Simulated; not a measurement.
# C2H6BS (charge +1): rotation by 180° about the C3–C4 bond

How high is the barrier for the rotation by 180° about the C3–C4 bond? Relax the two ends, then run a nudged elastic band between them. SMILES of the start: BSC[CH2+].

Method: RKS r2SCAN-D4/STO-3G.

**1. The starting structure**

Bond lengths: B1–S2 1.723 Å, S2–C3 1.979 Å, C3–C4 1.379 Å, B1–H5 1.168 Å, B1–H6 1.163 Å, C3–H7 1.087 Å, C3–H8 1.105 Å, C4–H9 1.082 Å, C4–H10 1.082 Å. Angles: B1–S2–C3 104.2°, S2–B1–H5 113.6°, S2–B1–H6 124.7°, H5–B1–H6 121.7°, S2–C3–C4 115.7°, S2–C3–H7 110.7°, S2–C3–H8 83.5°, C4–C3–H7 118.0°, C4–C3–H8 110.8°, H7–C3–H8 113.1°, C3–C4–H9 121.8°, C3–C4–H10 121.4°, H9–C4–H10 116.8°.

Coordinates:

```xyz
10

B    -0.0362    1.8064   -1.2784
S    -0.2513    0.0973   -1.2734
C     0.1914   -0.4431    0.5787
C    -0.2586   -1.6888    0.9619
H    -0.4601    2.3277   -2.2338
H     0.4659    2.4130   -0.4232
H     0.0470    0.3864    1.2664
H     1.2209   -0.5030    0.1804
H    -0.7152   -1.8581    1.9284
H    -0.2036   -2.5375    0.2931
```

**2. Relaxing end A**

Contents of input.yaml:

```yaml
crystal:
  periodic: [false, false, false]
  atoms:
    - { symbol: B, position_ang: [-0.03624, 1.8064, -1.27843] }
    - { symbol: S, position_ang: [-0.25132, 0.09725, -1.27345] }
    - { symbol: C, position_ang: [0.19141, -0.44312, 0.57868] }
    - { symbol: C, position_ang: [-0.25862, -1.68885, 0.96191] }
    - { symbol: H, position_ang: [-0.46014, 2.32765, -2.23383] }
    - { symbol: H, position_ang: [0.46589, 2.41296, -0.42323] }
    - { symbol: H, position_ang: [0.047, 0.38636, 1.2664] }
    - { symbol: H, position_ang: [1.22089, -0.50305, 0.18041] }
    - { symbol: H, position_ang: [-0.71524, -1.85809, 1.92842] }
    - { symbol: H, position_ang: [-0.20363, -2.53752, 0.29313] }
total_charge: 1
basis:
  gaussian: { orbitals: STO-3G }
hamiltonian:
  xc: r2scan
  dispersion: d4
relax:
  f_tol: 0.015
  max_steps: 40
output:
  orbitals: {}
```

Launch:

```
> dft run input.yaml --threads 1 --pin off --max-ram 2048MiB --backend cpu --events-out ev --progress --plain --runs-dir out
```

Log, shortened:

```text
Warning: RAYON_NUM_THREADS=1 ignored (pool sized by the plan → 1); use --threads N
[...]
Functional definition: r2SCAN
[...]
425 factors; integrals over basis functions are off by at most 1.3e-5 eV
[...]
mean field -13518.94562765 eV, -496.8120883456 hartree, gradient 7.2e-5 eV, S^2 0.000000; 0 other end points of the search recorded, 0 dependent functions left out
[...]
reference -13518.94563374 eV, -496.8120885694 hartree; 19, 19 occupied and 11, 11 virtual orbitals, 425 factors
relax step   1: F+E_penalty+E_count = -13518.98345915 eV  Δ(F+E_penalty+E_count) = +0.000e0 eV  max|allowed force component| = 1.826e0 eV/Å  Δτ_max = 0.0000 Å  (23 SCF iters, accepted)
[...]
relax step   4: F+E_penalty+E_count = -13519.08320523 eV  Δ(F+E_penalty+E_count) = +3.205e-2 eV  max|allowed force component| = 9.657e-1 eV/Å  Δτ_max = 0.1998 Å  (32 SCF iters, rejected (line search))
[...]
relax step   7: F+E_penalty+E_count = -13519.21553567 eV  Δ(F+E_penalty+E_count) = -2.521e-2 eV  max|allowed force component| = 2.169e-1 eV/Å  Δτ_max = 0.1500 Å  (27 SCF iters, accepted)
[...]
relax step  10: F+E_penalty+E_count = -13519.31177817 eV  Δ(F+E_penalty+E_count) = -6.897e-2 eV  max|allowed force component| = 8.405e-1 eV/Å  Δτ_max = 0.1642 Å  (32 SCF iters, accepted)
[...]
relax step  13: F+E_penalty+E_count = -13520.05738118 eV  Δ(F+E_penalty+E_count) = -2.035e-1 eV  max|allowed force component| = 1.005e0 eV/Å  Δτ_max = 0.1950 Å  (32 SCF iters, accepted)
[...]
relax step  14: F+E_penalty+E_count = -13520.38695017 eV  Δ(F+E_penalty+E_count) = -3.296e-1 eV  max|allowed force component| = 5.333e-1 eV/Å  Δτ_max = 0.1992 Å  (31 SCF iters, accepted)
[...]
431 factors; integrals over basis functions are off by at most 6.0e-5 eV
```

**3. The output, continued: end point A relaxed**

The log, continued, shortened:

```text
mean field -13520.61078021 eV, -496.8732815734 hartree, gradient 2.0e-5 eV, S^2 0.000000; 0 other end points of the search recorded, 0 dependent functions left out
[...]
reference -13520.61078629 eV, -496.8732817969 hartree; 19, 19 occupied and 11, 11 virtual orbitals, 431 factors
relax step  15: F+E_penalty+E_count = -13520.64931505 eV  Δ(F+E_penalty+E_count) = -2.624e-1 eV  max|allowed force component| = 5.846e-1 eV/Å  Δτ_max = 0.2000 Å  (26 SCF iters, accepted)
[...]
relax step  17: F+E_penalty+E_count = -13520.94080135 eV  Δ(F+E_penalty+E_count) = -1.171e-1 eV  max|allowed force component| = 3.400e-1 eV/Å  Δτ_max = 0.2000 Å  (26 SCF iters, accepted)
[...]
relax step  19: F+E_penalty+E_count = -13521.00703547 eV  Δ(F+E_penalty+E_count) = -2.923e-2 eV  max|allowed force component| = 1.292e-1 eV/Å  Δτ_max = 0.2000 Å  (26 SCF iters, accepted)
[...]
Atom 0 at    -0.080917     1.143626    -1.401993 Å, force    -0.003793    -0.013028    -0.014036 eV/Å
Atom 1 at    -1.097949     0.500718     0.026956 Å, force     0.000179    -0.000954     0.003193 eV/Å
Atom 2 at     0.301240    -0.072079     1.198345 Å, force    -0.004282     0.000455     0.000278 eV/Å
Atom 3 at    -0.218487    -1.170743     0.331524 Å, force     0.000664     0.007263    -0.001607 eV/Å
Atom 4 at    -0.616698     1.926620    -2.092960 Å, force     0.002936     0.005678     0.005935 eV/Å
Atom 5 at     1.010977     0.731674    -1.526776 Å, force     0.000669     0.004109     0.003954 eV/Å
Atom 6 at    -0.038141    -0.019996     2.247095 Å, force     0.002609     0.000420     0.001630 eV/Å
Atom 7 at     1.282704     0.378319     0.975688 Å, force     0.000480    -0.001150     0.000877 eV/Å
Atom 8 at    -0.926904    -1.897417     0.765033 Å, force     0.000317    -0.001429    -0.000248 eV/Å
Atom 9 at     0.384174    -1.520733    -0.522903 Å, force     0.000222    -0.001363     0.000024 eV/Å
Dipole moment:     0.158522    -0.101513     0.034422 e Å
```

Wall time 69 s (1 thread of Intel Xeon Platinum 8259CL at 2.50GHz (Skylake/Cascade Lake), shared host); peak memory 0.15 GiB.

Relaxation path:

| step | energy from step 1 (eV) | largest force component (eV/Å) |
| --- | --- | --- |
| 1 | 0.0000 | 1.8263 |
| 2 | -0.1281 | 1.2687 |
| 3 | -0.1318 | 1.2145 |
| 4x | -0.0997 | 0.9657 |
| 5 | -0.1932 | 0.3104 |
| 6 | -0.2069 | 0.2008 |
| 7 | -0.2321 | 0.2169 |
| 8 | -0.2494 | 0.4882 |
| 9 | -0.2593 | 0.5655 |
| 10 | -0.3283 | 0.8405 |
| 11 | -0.5254 | 0.9652 |
| 12 | -0.8705 | 1.0280 |
| 13 | -1.0739 | 1.0046 |
| 14 | -1.4035 | 0.5333 |
| 15 | -1.6659 | 0.5846 |
| 16 | -1.8402 | 0.4797 |
| 17 | -1.9573 | 0.3400 |
| 18 | -1.9943 | 0.4116 |
| 19 | -2.0236 | 0.1292 |
| 20x | -2.0210 | 0.2385 |
| 21 | -2.0268 | 0.0876 |
| 22x | -2.0212 | 0.2876 |
| 23 | -2.0288 | 0.0091 |
| 24x | -2.0288 | 0.0447 |
| 25 | -2.0289 | 0.0140 |

Step 1 is the start. 4 steps were tried and not accepted (marked x).

After: Bond lengths: B1–S2 1.868 Å, S2–C3 1.913 Å, S2–C4 1.913 Å, C3–C4 1.493 Å, B1–H5 1.174 Å, B1–H6 1.174 Å, C3–H7 1.104 Å, C3–H8 1.103 Å, C4–H9 1.104 Å, C4–H10 1.103 Å. Angles (14 of 18 angles, heavy atoms first): B1–S2–C3 100.0°, B1–S2–C4 99.9°, C3–S2–C4 45.9°, S2–C3–C4 67.1°, S2–C4–C3 67.0°, S2–B1–H5 115.6°, S2–B1–H6 117.8°, S2–C3–H7 110.1°, S2–C3–H8 113.9°, C4–C3–H7 118.7°, C4–C3–H8 119.6°, S2–C4–H9 110.0°, S2–C4–H10 113.9°, C3–C4–H9 118.7°.

Pairs that crossed the distance rule for bonds on the way: came closer S2–C4.

**4. End point B**

The second end starts from a geometry with the move made by hand.

input.yaml, as its differences from that of step 2:

```diff
@@ -11,4 +11,4 @@
     - { symbol: H, position_ang: [1.22089, -0.50305, 0.18041] }
-    - { symbol: H, position_ang: [-0.71524, -1.85809, 1.92842] }
-    - { symbol: H, position_ang: [-0.20363, -2.53752, 0.29313] }
+    - { symbol: H, position_ang: [-0.17444, -2.55056, 0.31255] }
+    - { symbol: H, position_ang: [-0.68106, -1.85731, 1.94359] }
 total_charge: 1
@@ -22,3 +22 @@
   max_steps: 40
-output:
-  orbitals: {}
```

Launch:

```
> dft run input.yaml --threads 1 --pin off --max-ram 2048MiB --backend cpu --events-out ev --progress --plain --runs-dir out
```

Log, shortened:

```text
Warning: RAYON_NUM_THREADS=1 ignored (pool sized by the plan → 1); use --threads N
[...]
[... 1 set-up line as earlier in the session ...]
[...]
425 factors; integrals over basis functions are off by at most 1.4e-5 eV
[...]
mean field -13518.94699065 eV, -496.8121384350 hartree, gradient 7.4e-5 eV, S^2 0.000000; 0 other end points of the search recorded, 0 dependent functions left out
[...]
reference -13518.94699674 eV, -496.8121386589 hartree; 19, 19 occupied and 11, 11 virtual orbitals, 425 factors
relax step   1: F+E_penalty+E_count = -13518.98481379 eV  Δ(F+E_penalty+E_count) = +0.000e0 eV  max|allowed force component| = 1.841e0 eV/Å  Δτ_max = 0.0000 Å  (23 SCF iters, accepted)
[...]
relax step   4: F+E_penalty+E_count = -13519.16916191 eV  Δ(F+E_penalty+E_count) = -2.884e-2 eV  max|allowed force component| = 2.850e-1 eV/Å  Δτ_max = 0.0420 Å  (27 SCF iters, accepted)
[...]
relax step   7: F+E_penalty+E_count = -13519.20258391 eV  Δ(F+E_penalty+E_count) = -4.588e-3 eV  max|allowed force component| = 6.102e-1 eV/Å  Δτ_max = 0.1971 Å  (33 SCF iters, accepted)
[...]
relax step  10: F+E_penalty+E_count = -13519.32395448 eV  Δ(F+E_penalty+E_count) = -4.480e-2 eV  max|allowed force component| = 9.193e-1 eV/Å  Δτ_max = 0.1952 Å  (27 SCF iters, accepted)
[...]
relax step  13: F+E_penalty+E_count = -13520.14817368 eV  Δ(F+E_penalty+E_count) = -3.489e-1 eV  max|allowed force component| = 9.775e-1 eV/Å  Δτ_max = 0.1953 Å  (31 SCF iters, accepted)
[...]
relax step  14: F+E_penalty+E_count = -13520.43646968 eV  Δ(F+E_penalty+E_count) = -2.883e-1 eV  max|allowed force component| = 6.611e-1 eV/Å  Δτ_max = 0.1947 Å  (31 SCF iters, accepted)
[...]
431 factors; integrals over basis functions are off by at most 5.8e-5 eV
```

**5. The output, continued: end point B relaxed**

The log, continued, shortened:

```text
mean field -13520.63012441 eV, -496.8739924599 hartree, gradient 1.0e-5 eV, S^2 0.000000; 0 other end points of the search recorded, 0 dependent functions left out
[...]
reference -13520.63013047 eV, -496.8739926825 hartree; 19, 19 occupied and 11, 11 virtual orbitals, 431 factors
relax step  15: F+E_penalty+E_count = -13520.66867534 eV  Δ(F+E_penalty+E_count) = -2.322e-1 eV  max|allowed force component| = 5.062e-1 eV/Å  Δτ_max = 0.2000 Å  (27 SCF iters, accepted)
[...]
relax step  17: F+E_penalty+E_count = -13520.93843934 eV  Δ(F+E_penalty+E_count) = -1.079e-1 eV  max|allowed force component| = 4.606e-1 eV/Å  Δτ_max = 0.1950 Å  (25 SCF iters, accepted)
[...]
relax step  19: F+E_penalty+E_count = -13521.00305187 eV  Δ(F+E_penalty+E_count) = -2.382e-2 eV  max|allowed force component| = 2.197e-1 eV/Å  Δτ_max = 0.2000 Å  (26 SCF iters, accepted)
[...]
Atom 0 at    -0.071143     1.133705    -1.406012 Å, force    -0.005903    -0.000426    -0.003163 eV/Å
Atom 1 at    -1.094399     0.493926     0.020234 Å, force     0.001480     0.000813     0.000830 eV/Å
Atom 2 at     0.299989    -0.065459     1.204023 Å, force     0.001280     0.004779    -0.000559 eV/Å
Atom 3 at    -0.208927    -1.171020     0.339737 Å, force    -0.004871    -0.001067     0.008926 eV/Å
Atom 4 at    -0.604911     1.914175    -2.101544 Å, force     0.003867    -0.000490     0.003430 eV/Å
Atom 5 at     1.022932     0.725209    -1.522249 Å, force     0.000813     0.000433     0.000568 eV/Å
Atom 6 at    -0.046330    -0.008234     2.250361 Å, force     0.001691    -0.004381    -0.003666 eV/Å
Atom 7 at     1.281151     0.387366     0.985412 Å, force     0.001827     0.005922    -0.001564 eV/Å
Atom 8 at     0.400327    -1.522730    -0.509096 Å, force     0.006241    -0.002583    -0.001555 eV/Å
Atom 9 at    -0.915319    -1.899209     0.773734 Å, force    -0.006426    -0.003000    -0.003247 eV/Å
Dipole moment:     0.158748    -0.100520     0.035564 e Å
```

Wall time 70 s (1 thread of Intel Xeon Platinum 8259CL at 2.50GHz (Skylake/Cascade Lake), shared host); peak memory 0.15 GiB.

Relaxation path:

```csv
step,energy from step 1 (eV),largest force component (eV/Å)
1,0.0000,1.8408
2,-0.1555,0.5682
3x,-0.1551,0.6600
4,-0.1843,0.2850
5,-0.2015,0.1736
6,-0.2132,0.3031
7,-0.2178,0.6102
8,-0.2475,0.4869
9,-0.2943,0.6416
10,-0.3391,0.9193
11,-0.4796,1.5469
12,-0.8145,1.7173
13,-1.1634,0.9775
14,-1.4517,0.6611
15,-1.6839,0.5062
16,-1.8457,0.7693
17,-1.9536,0.4606
18,-1.9944,0.6161
19,-2.0182,0.2197
20x,-1.8903,1.3492
21,-2.0271,0.0712
22,-2.0275,0.0200
23,-2.0275,0.0089
```

Step 1 is the start. 2 steps were tried and not accepted (marked x).

After: Bond lengths: B1–S2 1.868 Å, S2–C3 1.913 Å, S2–C4 1.913 Å, C3–C4 1.493 Å, B1–H5 1.174 Å, B1–H6 1.174 Å, C3–H7 1.104 Å, C3–H8 1.103 Å, C4–H9 1.102 Å, C4–H10 1.103 Å. Angles (14 of 18 angles, heavy atoms first): B1–S2–C3 100.0°, B1–S2–C4 99.9°, C3–S2–C4 45.9°, S2–C3–C4 67.0°, S2–C4–C3 67.0°, S2–B1–H5 115.5°, S2–B1–H6 117.8°, S2–C3–H7 110.0°, S2–C3–H8 113.9°, C4–C3–H7 118.7°, C4–C3–H8 119.5°, S2–C4–H9 113.9°, S2–C4–H10 110.1°, C3–C4–H9 119.6°.

Pairs that crossed the distance rule for bonds on the way: came closer S2–C4.

[end of part 1 of 2]
